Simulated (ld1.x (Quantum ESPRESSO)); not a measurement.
# Silver: generating and testing an ultrasoft potential, part 2 of 2

Aim: build the potential from the settings below, then test how well it stands in for the atom: other configurations, scattering, ghost states and the plane-wave cutoff that it needs.

ld1.x (Quantum ESPRESSO) 7.5; PBE, scalar-relativistic. The steps go on from the part before.

## Step 3: Testing the new file in other configurations

Input file Ag.test.in:

```
 &input
   title='Ag', zed=47., rel=1, dft='PBE', iswitch=2,
   config='[Kr] 4d10 5s1 5p0'
 /
 &test
   file_pseudo='Ag.UPF', nconf=8,
   configts(1)='4s2 4p6 4d10 5s1 5p0',
   configts(2)='4s2 4p6 4d10 5s0 5p0',
   configts(3)='4s2 4p6 4d9 5s0 5p0',
   configts(4)='4s2 4p6 4d8 5s0 5p0',
   configts(5)='4s2 4p6 4d9 5s1 5p1',
   configts(6)='4s2 4p6 4d10 5s0 5p1',
   configts(7)='4s2 4p5 4d10 5s1 5p0',
   configts(8)='4s2 4p6 4d10 5s0.5 5p0'
 /
```

Launch:

```sh
$ ld1.x < Ag.test.in > Ag.test.out
```

Ag.test.out, the pseudopotential blocks:

```text
     ---------------------- Testing the pseudopotential ----------------------

     Ag
     scalar relativistic calculation

     atomic number is 47.00   valence charge is 19.00
     dft =PBE   lsd =0 sic =0 latt =0  beta=0.20 tr2=1.0E-14
     mesh =1237 r(mesh) =  99.46963 xmin = -7.00 dx = 0.01250

     n l     nl             e AE (Ry)        e PS (Ry)    De AE-PS (Ry)
     1 0     4S   1( 2.00)       -6.98613       -6.98610       -0.00002
     2 1     4P   1( 6.00)       -4.30458       -4.30456       -0.00002
     3 2     4D   1(10.00)       -0.54707       -0.54706       -0.00001
     2 0     5S   1( 1.00)       -0.32373       -0.32373       -0.00000
     3 1     5P   1( 0.00)       -0.05415       -0.05415       -0.00000

     eps = 6.0E-15  iter = 11

     Etot =  -10632.075544 Ry,   -5316.037772 Ha, -144656.757108 eV
     Etotps =  -296.608181 Ry,    -148.304090 Ha,   -4035.559884 eV

     Ekin =      75.448692 Ry,      37.724346 Ha,    1026.531744 eV
     Encl =    -547.636256 Ry,    -273.818128 Ha,   -7450.970847 eV
     Ehrt =     259.502076 Ry,     129.751038 Ha,    3530.705614 eV
     Ecxc =     -27.924922 Ry,     -13.962461 Ha,    -379.937923 eV
     Epseu=     -55.997770 Ry,     -27.998885 Ha,    -761.888473 eV

     ---------------------- End of pseudopotential test ----------------------

     ---------------------- Testing the pseudopotential ----------------------

     Ag
     scalar relativistic calculation

     atomic number is 47.00   valence charge is 19.00
     dft =PBE   lsd =0 sic =0 latt =0  beta=0.20 tr2=1.0E-14
     mesh =1237 r(mesh) =  99.46963 xmin = -7.00 dx = 0.01250

     n l     nl             e AE (Ry)        e PS (Ry)    De AE-PS (Ry)
     1 0     4S   1( 2.00)       -7.59065       -7.59135        0.00070
     2 1     4P   1( 6.00)       -4.91145       -4.91121       -0.00024
     3 2     4D   1(10.00)       -1.14941       -1.14940       -0.00001
     2 0     5S   1( 0.00)       -0.82952       -0.82955        0.00003
     3 1     5P   1( 0.00)       -0.46274       -0.46259       -0.00015

     eps = 9.7E-15  iter = 34

     Etot =  -10631.505396 Ry,   -5315.752698 Ha, -144648.999851 eV
     Etotps =  -296.037918 Ry,    -148.018959 Ha,   -4027.801064 eV
     dEtot_ae =       0.570148 Ry
     dEtot_ps =       0.570263 Ry,   Delta E=      -0.000115 Ry

     Ekin =      75.192523 Ry,      37.596261 Ha,    1023.046387 eV
     Encl =    -536.036299 Ry,    -268.018150 Ha,   -7293.145390 eV
     Ehrt =     248.281323 Ry,     124.140662 Ha,    3378.039494 eV
     Ecxc =     -27.596921 Ry,     -13.798461 Ha,    -375.475240 eV
     Epseu=     -55.878543 Ry,     -27.939272 Ha,    -760.266315 eV

     ---------------------- End of pseudopotential test ----------------------

     ---------------------- Testing the pseudopotential ----------------------

     Ag
     scalar relativistic calculation

     atomic number is 47.00   valence charge is 19.00
     dft =PBE   lsd =0 sic =0 latt =0  beta=0.20 tr2=1.0E-14
     mesh =1237 r(mesh) =  99.46963 xmin = -7.00 dx = 0.01250

     n l     nl             e AE (Ry)        e PS (Ry)    De AE-PS (Ry)
     1 0     4S   1( 2.00)       -8.64340       -8.64269       -0.00071
     2 1     4P   1( 6.00)       -5.95168       -5.95171        0.00003
     3 2     4D   1( 9.00)       -2.12347       -2.12330       -0.00017
     2 0     5S   1( 0.00)       -1.52825       -1.52828        0.00004
     3 1     5P   1( 0.00)       -1.05448       -1.05441       -0.00007

     eps = 6.0E-15  iter = 31

     Etot =  -10629.880051 Ry,   -5314.940025 Ha, -144626.885902 eV
     Etotps =  -294.412495 Ry,    -147.206248 Ha,   -4005.686061 eV
     dEtot_ae =       2.195493 Ry
     dEtot_ps =       2.195686 Ry,   Delta E=      -0.000192 Ry

     Ekin =      72.940364 Ry,      36.470182 Ha,     992.404212 eV
     Encl =    -516.292288 Ry,    -258.146144 Ha,   -7024.514437 eV
     Ehrt =     230.391400 Ry,     115.195700 Ha,    3134.634689 eV
     Ecxc =     -26.621450 Ry,     -13.310725 Ha,    -362.203277 eV
     Epseu=     -54.830521 Ry,     -27.415261 Ha,    -746.007248 eV

     ---------------------- End of pseudopotential test ----------------------

     ---------------------- Testing the pseudopotential ----------------------

     Ag
     scalar relativistic calculation

     atomic number is 47.00   valence charge is 19.00
     dft =PBE   lsd =0 sic =0 latt =0  beta=0.20 tr2=1.0E-14
     mesh =1237 r(mesh) =  99.46963 xmin = -7.00 dx = 0.01250

     n l     nl             e AE (Ry)        e PS (Ry)    De AE-PS (Ry)
     1 0     4S   1( 2.00)       -9.82713       -9.82418       -0.00296
     2 1     4P   1( 6.00)       -7.11735       -7.11922        0.00187
     3 2     4D   1( 8.00)       -3.21492       -3.21383       -0.00108
     2 0     5S   1( 0.00)       -2.31048       -2.31055        0.00007
     3 1     5P   1( 0.00)       -1.74292       -1.74309        0.00018

     eps = 6.4E-15  iter = 20

     Etot =  -10627.219911 Ry,   -5313.609956 Ha, -144590.692866 eV
     Etotps =  -291.752591 Ry,    -145.876295 Ha,   -3969.496214 eV
     dEtot_ae =       4.855632 Ry
     dEtot_ps =       4.855590 Ry,   Delta E=       0.000042 Ry

     Ekin =      69.847506 Ry,      34.923753 Ha,     950.323735 eV
     Encl =    -494.261061 Ry,    -247.130530 Ha,   -6724.764313 eV
     Ehrt =     211.405340 Ry,     105.702670 Ha,    2876.316187 eV
     Ecxc =     -25.468127 Ry,     -12.734064 Ha,    -346.511525 eV
     Epseu=     -53.276249 Ry,     -26.638125 Ha,    -724.860299 eV

     ---------------------- End of pseudopotential test ----------------------

     ---------------------- Testing the pseudopotential ----------------------

     Ag
     scalar relativistic calculation

     atomic number is 47.00   valence charge is 19.00
     dft =PBE   lsd =0 sic =0 latt =0  beta=0.20 tr2=1.0E-14
     mesh =1237 r(mesh) =  99.46963 xmin = -7.00 dx = 0.01250

     n l     nl             e AE (Ry)        e PS (Ry)    De AE-PS (Ry)
     1 0     4S   1( 2.00)       -7.42853       -7.42489       -0.00365
     2 1     4P   1( 6.00)       -4.73559       -4.73373       -0.00187
     3 2     4D   1( 9.00)       -0.92072       -0.92021       -0.00051
     2 0     5S   1( 1.00)       -0.49606       -0.49603       -0.00003
     3 1     5P   1( 1.00)       -0.15316       -0.15327        0.00011

     eps = 5.2E-15  iter = 24

     Etot =  -10631.445495 Ry,   -5315.722747 Ha, -144648.184856 eV
     Etotps =  -295.978375 Ry,    -147.989188 Ha,   -4026.990946 eV
     dEtot_ae =       0.630049 Ry
     dEtot_ps =       0.629805 Ry,   Delta E=       0.000244 Ry

     Ekin =      73.603882 Ry,      36.801941 Ha,    1001.431825 eV
     Encl =    -539.515054 Ry,    -269.757527 Ha,   -7340.476257 eV
     Ehrt =     252.091853 Ry,     126.045927 Ha,    3429.884397 eV
     Ecxc =     -27.319318 Ry,     -13.659659 Ha,    -371.698255 eV
     Epseu=     -54.839739 Ry,     -27.419869 Ha,    -746.132657 eV

     ---------------------- End of pseudopotential test ----------------------

     ---------------------- Testing the pseudopotential ----------------------

     Ag
     scalar relativistic calculation

     atomic number is 47.00   valence charge is 19.00
     dft =PBE   lsd =0 sic =0 latt =0  beta=0.20 tr2=1.0E-14
     mesh =1237 r(mesh) =  99.46963 xmin = -7.00 dx = 0.01250

     n l     nl             e AE (Ry)        e PS (Ry)    De AE-PS (Ry)
     1 0     4S   1( 2.00)       -7.13467       -7.13406       -0.00061
     2 1     4P   1( 6.00)       -4.45436       -4.45317       -0.00118
     3 2     4D   1(10.00)       -0.69327       -0.69324       -0.00002
     2 0     5S   1( 0.00)       -0.42303       -0.42317        0.00014
     3 1     5P   1( 1.00)       -0.12424       -0.12424       -0.00001

     eps = 9.9E-15  iter = 24

     Etot =  -10631.791410 Ry,   -5315.895705 Ha, -144652.891267 eV
     Etotps =  -296.323927 Ry,    -148.161964 Ha,   -4031.692418 eV
     dEtot_ae =       0.284134 Ry
     dEtot_ps =       0.284254 Ry,   Delta E=      -0.000119 Ry

     Ekin =      75.078865 Ry,      37.539432 Ha,    1021.499991 eV
     Encl =    -544.749342 Ry,    -272.374671 Ha,   -7411.692373 eV
     Ehrt =     256.725264 Ry,     128.362632 Ha,    3492.925162 eV
     Ecxc =     -27.802567 Ry,     -13.901284 Ha,    -378.273200 eV
     Epseu=     -55.576147 Ry,     -27.788073 Ha,    -756.151998 eV

     ---------------------- End of pseudopotential test ----------------------
```

2 tests gave no usable energy difference (4s2 4p5 4d10 5s1 5p0; 4s2 4p6 4d10 5s0.5 5p0); the test run stopped with "negative rho".

Energies count from the reference configuration 4s2 4p6 4d10 5s1 5p0; the error is all-electron less pseudo.

| valence configuration | charge | ΔE all-electron (eV) | error AE − PS (meV) |
| --- | --- | --- | --- |
| 4s2 4p6 4d10 5s0 5p0 | +1 | 7.757 | -1.6 |
| 4s2 4p6 4d9 5s0 5p0 | +2 | 29.871 | -2.6 |
| 4s2 4p6 4d8 5s0 5p0 | +3 | 66.064 | +0.6 |
| 4s2 4p6 4d9 5s1 5p1 | 0 | 8.572 | +3.3 |
| 4s2 4p6 4d10 5s0 5p1 | 0 | 3.866 | -1.6 |

## Step 4: Logarithmic derivatives

Taken from the files of the generation run. The phase is arctan(r·u′/u) with u = r·R, unwrapped, with energies in Ry. A pole is an energy at which the radial function vanishes at the test radius. The pseudo phase is shifted by a multiple of π to meet the all-electron one at the reference energy. Levels narrower than the energy grid can be missing from the poles. The last column is the largest difference on the grid between −1 and +1 Ry.

```tsv
channel	radius (bohr)	reference (Ry)	poles AE	poles PS	window around the reference with phases within 0.05 rad (Ry)	largest difference near zero (rad)
s	2.24	-0.32	-6.95, 3.65	-6.95, 3.63	the whole range	0.000
p	2.24	-0.05	-4.21	-4.21	the whole range	0.006
d	2.24	-0.55	-0.07	-0.07	the whole range	0.000
```

Phases (rad) along the scan:

| E (Ry) | p AE | p PS | d AE | d PS |
| --- | --- | --- | --- | --- |
| -9.00 | 1.413 | 1.414 | 1.423 | 1.423 |
| -8.52 | 1.408 | 1.409 | 1.419 | 1.419 |
| -8.04 | 1.403 | 1.403 | 1.414 | 1.414 |
| -7.56 | 1.396 | 1.397 | 1.409 | 1.409 |
| -7.08 | 1.388 | 1.389 | 1.404 | 1.404 |
| -6.60 | 1.379 | 1.380 | 1.398 | 1.398 |
| -6.12 | 1.367 | 1.368 | 1.391 | 1.391 |
| -5.64 | 1.351 | 1.352 | 1.383 | 1.383 |
| -5.16 | 1.323 | 1.324 | 1.374 | 1.374 |
| -4.68 | 1.232 | 1.233 | 1.364 | 1.364 |
| -4.20 | -1.584 | -1.583 | 1.352 | 1.352 |
| -3.72 | -1.745 | -1.744 | 1.337 | 1.337 |
| -3.24 | -1.786 | -1.785 | 1.317 | 1.317 |
| -2.76 | -1.815 | -1.815 | 1.292 | 1.292 |
| -2.28 | -1.846 | -1.845 | 1.254 | 1.254 |
| -1.80 | -1.881 | -1.881 | 1.189 | 1.189 |
| -1.32 | -1.927 | -1.927 | 1.038 | 1.038 |
| -0.84 | -1.991 | -1.990 | 0.242 | 0.241 |
| -0.36 | -2.088 | -2.087 | -1.374 | -1.374 |
| 0.12 | -2.252 | -2.252 | -1.637 | -1.637 |
| 0.60 | -2.568 | -2.566 | -1.743 | -1.743 |
| 1.08 | -3.171 | -3.159 | -1.822 | -1.822 |
| 1.56 | -3.831 | -3.811 | -1.904 | -1.904 |
| 2.04 | -4.204 | -4.185 | -2.014 | -2.014 |
| 2.52 | -4.393 | -4.377 | -2.193 | -2.194 |
| 3.00 | -4.502 | -4.486 | -2.544 | -2.543 |
| 3.48 | -4.573 | -4.557 | -3.217 | -3.213 |
| 3.96 | -4.623 | -4.606 | -3.884 | -3.878 |
| 4.44 | -4.662 | -4.644 | -4.227 | -4.222 |
| 4.92 | -4.693 | -4.674 | -4.398 | -4.394 |

## Step 5: Plane-wave convergence, by spherical Bessel functions

A separate test, outside the generator: the pseudo-atom's Hamiltonian at the reference potential is diagonalised in spherical Bessel functions j_l(qr) that vanish at 20 bohr, with q² up to the cutoff.

All-electron valence levels (Ry): 4s -6.9861, 5s -0.3237, 4p -4.3046, 5p -0.0541, 4d -0.5471. The lowest levels of each channel (Ry) by cutoff; the last column sums, over occupied levels, occupation times the distance from the level at 400 Ry. A positive value at high cutoff is not a bound level.

| cutoff (Ry) | s #1 | s #2 | p #1 | p #2 | d #1 | f #1 | Σ f·Δε (mRy) |
| --- | --- | --- | --- | --- | --- | --- | --- |
| 8 | -5.8955 | -0.2307 | -3.5090 | -0.0474 | 0.0574 | 0.1106 | 13094.9 |
| 15 | -6.6899 | -0.2955 | -4.2931 | -0.0541 | 0.0104 | 0.1106 | 6267.0 |
| 21 | -6.9223 | -0.3169 | -4.3039 | -0.0541 | -0.2834 | 0.1106 | 2777.1 |
| 35 | -6.9845 | -0.3233 | -4.3045 | -0.0541 | -0.5298 | 0.1106 | 178.4 |
| 45 | -6.9858 | -0.3237 | -4.3046 | -0.0541 | -0.5460 | 0.1106 | 13.4 |
| 50 | -6.9858 | -0.3238 | -4.3046 | -0.0541 | -0.5465 | 0.1106 | 8.6 |
| 60 | -6.9859 | -0.3239 | -4.3046 | -0.0541 | -0.5466 | 0.1106 | 6.5 |
| 80 | -6.9861 | -0.3239 | -4.3046 | -0.0541 | -0.5471 | 0.1106 | 1.1 |
| 90 | -6.9862 | -0.3239 | -4.3046 | -0.0541 | -0.5471 | 0.1106 | 0.9 |
| 110 | -6.9862 | -0.3239 | -4.3046 | -0.0541 | -0.5472 | 0.1106 | 0.5 |
| 400 | -6.9862 | -0.3239 | -4.3046 | -0.0541 | -0.5472 | 0.1106 | 0.0 |

The sum stays within 10 mRy from 50 Ry and within 1 mRy from 90 Ry. The sum leaves out empty levels, which can need more. Ghost test: no level below the all-electron spectrum of its channel (s, p, d, f tested).

## Step 6: Results

The summary covers parts 1 to 2.

| quantity | value |
| --- | --- |
| cutoffs for 10 and 1 mRy, occupied levels | 50 Ry and 90 Ry |
| bound ghosts | none found |
| largest test error (AE − PS) | +3.3 meV, for 4s2 4p6 4d9 5s1 5p1 (2 tests unsolved) |
| largest phase difference near zero energy, channels read | 0.006 rad |
| lowest eigenvalue of the overlap (Bessel basis) | 0.341 (s) |
| density cutoff estimated by the generator | 382 Ry |

The worst unpolarised test, 4s2 4p6 4d9 5s1 5p1, is off by 3.3 meV on 8.6 eV; by total energies transferability rates as very good where solved. The test run broke off, so later configurations gave nothing; the verdict rests on few tests. It counts as of middling hardness, with 50 Ry needed at the looser tolerance. The slowest occupied level is 4d: taken alone it needs 50 Ry to come within 1 mRy, against 40 Ry for 4s. No bound ghost shows below the valence levels. Near zero energy the phases of the channels with partial waves agree within 0.006 rad. All of this concerns the isolated atom, not yet a solid.

Timing: the calculation behind this took 1.6 s (wall time) on one thread of Arm Neoverse V2. The machine was shared, so the time is rough.
